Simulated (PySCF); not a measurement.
# Ways to converge the SCF of SnH

Aim: find out which solver settings change the answer for SnH.

Program: PySCF 2.14.0. Level of theory: each script names its method and basis. These are calculated values, not measurements.

4 further runs of the same task are left out: 4 that didn't finish.

### 1 Starting geometry

SnH: 2 atoms, charge 0, spin multiplicity 2.

Bond lengths: Sn1–H2 1.670 Å.

### 2 Base script

The input, input.py:

```python
from pyscf import gto, scf, mcscf

mol = gto.M(
    atom='Sn 0 0 0; H 0 0 1.67',
    basis='def2-tzvp',
    ecp={'Sn': 'def2-tzvp'},
    charge=0,
    spin=1,
    verbose=3,
)
mf = scf.ROHF(mol)
mf.kernel()
mc = mcscf.CASCI(mf, 2, 1)
mc.kernel()
mc.analyze()
mf.dip_moment()
print('orbital energies (hartree):', mf.mo_energy[..., max(0, mol.nelec[1]-3):mol.nelec[0]+3].round(4))
```

Started as:

```
$ python input.py
```

Its log is not repeated here.

Base result: E(SCF) = -213.897525 Eh, E(CAS) − E(SCF) = 0.00000 Eh, μ = 0.05 D (of the SCF density).

The bond length is a typed value, not an optimised one.

### 3 Convergence threshold 1e-13 hartree

Variant 1 changes convergence threshold: default → 1e-13 hartree.

Edit input.py of step 2 so:

```diff
@@ -11,2 +11,3 @@
 mf = scf.ROHF(mol)
+mf.conv_tol = 1e-13
 mf.kernel()
```

Started as:

```
$ python input.py
```

The program printed:

```text
converged SCF energy = -213.897524724138
CASCI E = -213.897524724138  E(CI) = -0.254600890525154  S^2 = 0.7500000
Dipole moment(X, Y, Z, Debye):  0.00000, -0.00000, -0.04697
orbital energies (hartree): [-1.2976 -0.5876 -0.3504 -0.1031 -0.0059  0.1201  0.1859]
```

It took 1.3 s on 1 thread, shared host.

Result: E(SCF) = -213.897525 Eh (no change), E(CAS) − E(SCF) = 0.00000 Eh, μ = 0.05 D (of the SCF density).

### 4 Second-order solver on

Variant 2 changes second-order solver: off → on.

Edit input.py of step 2 so:

```diff
@@ -11,2 +11,3 @@
 mf = scf.ROHF(mol)
+mf = mf.newton()
 mf.kernel()
```

Started as:

```
$ python input.py
```

The program printed:

```text
converged SCF energy = -213.897524724131
CASCI E = -213.897524724131  E(CI) = -0.254600983432027  S^2 = 0.7500000
Dipole moment(X, Y, Z, Debye):  0.00000, -0.00000, -0.04696
orbital energies (hartree): [-1.2976 -0.5876 -0.3504 -0.1031 -0.0059  0.1201  0.1859]
```

It took 1.4 s on 1 thread, shared host.

Outcome: E(SCF) = -213.897525 Eh (no change), E(CAS) − E(SCF) = 0.00000 Eh, μ = 0.05 D (of the SCF density).

### 5 Level shift 0.1 hartree

Variant 3 changes level shift: none → 0.1 hartree.

Edit input.py of step 2 so:

```diff
@@ -11,2 +11,3 @@
 mf = scf.ROHF(mol)
+mf.level_shift = 0.1
 mf.kernel()
```

Started as:

```
$ python input.py
```

The program printed:

```text
converged SCF energy = -213.897524724136
CASCI E = -213.897524724136  E(CI) = -0.254600782555684  S^2 = 0.7500000
Dipole moment(X, Y, Z, Debye): -0.00000,  0.00000, -0.04697
orbital energies (hartree): [-1.2976 -0.5876 -0.3504 -0.1031 -0.0059  0.1201  0.1859]
```

Wall time 1.2 s (1 thread, shared host).

Outcome: E(SCF) = -213.897525 Eh (no change), E(CAS) − E(SCF) = 0.00000 Eh, μ = 0.05 D (of the SCF density).

### 6 Initial guess sap

Variant 4 changes initial guess: minao → sap.

Edit input.py of step 2 so:

```diff
@@ -11,2 +11,3 @@
 mf = scf.ROHF(mol)
+mf.init_guess = 'sap'
 mf.kernel()
```

Started as:

```
$ python input.py
```

The program printed:

```text
Found SAP basis sapgrasplarge

WARN: SAP basis coefficients must be equal or closeto total electronic charge: -51.0 !≃ 23
Check fails with value 28.0

converged SCF energy = -213.897524724138
CASCI E = -213.897524724138  E(CI) = -0.254600899526878  S^2 = 0.7500000
Dipole moment(X, Y, Z, Debye):  0.00000,  0.00000, -0.04697
orbital energies (hartree): [-1.2976 -0.5876 -0.3504 -0.1031 -0.0059  0.1201  0.1859]
```

Run time: 1.3 s. Hardware: 1 thread, shared host.

Outcome: E(SCF) = -213.897525 Eh (no change), E(CAS) − E(SCF) = 0.00000 Eh, μ = 0.05 D (of the SCF density).

### 7 Comparison

```csv
run,E(SCF) (hartree),from base (eV),SCF dipole (D)
base,-213.897525,0,0.05
convergence threshold 1e-13 hartree,-213.897525,0.0000,0.05
second-order solver on,-213.897525,0.0000,0.05
level shift 0.1 hartree,-213.897525,0.0000,0.05
initial guess sap,-213.897525,0.0000,0.05
```

Wall time on 1 thread, shared host, start-up included: base 1.3 s; convergence threshold 1e-13 hartree 1.3 s; second-order solver on 1.4 s; level shift 0.1 hartree 1.2 s; initial guess sap 1.3 s.

What this shows: No change of the SCF energy comes from convergence threshold 1e-13 hartree or second-order solver on or level shift 0.1 hartree or initial guess sap.
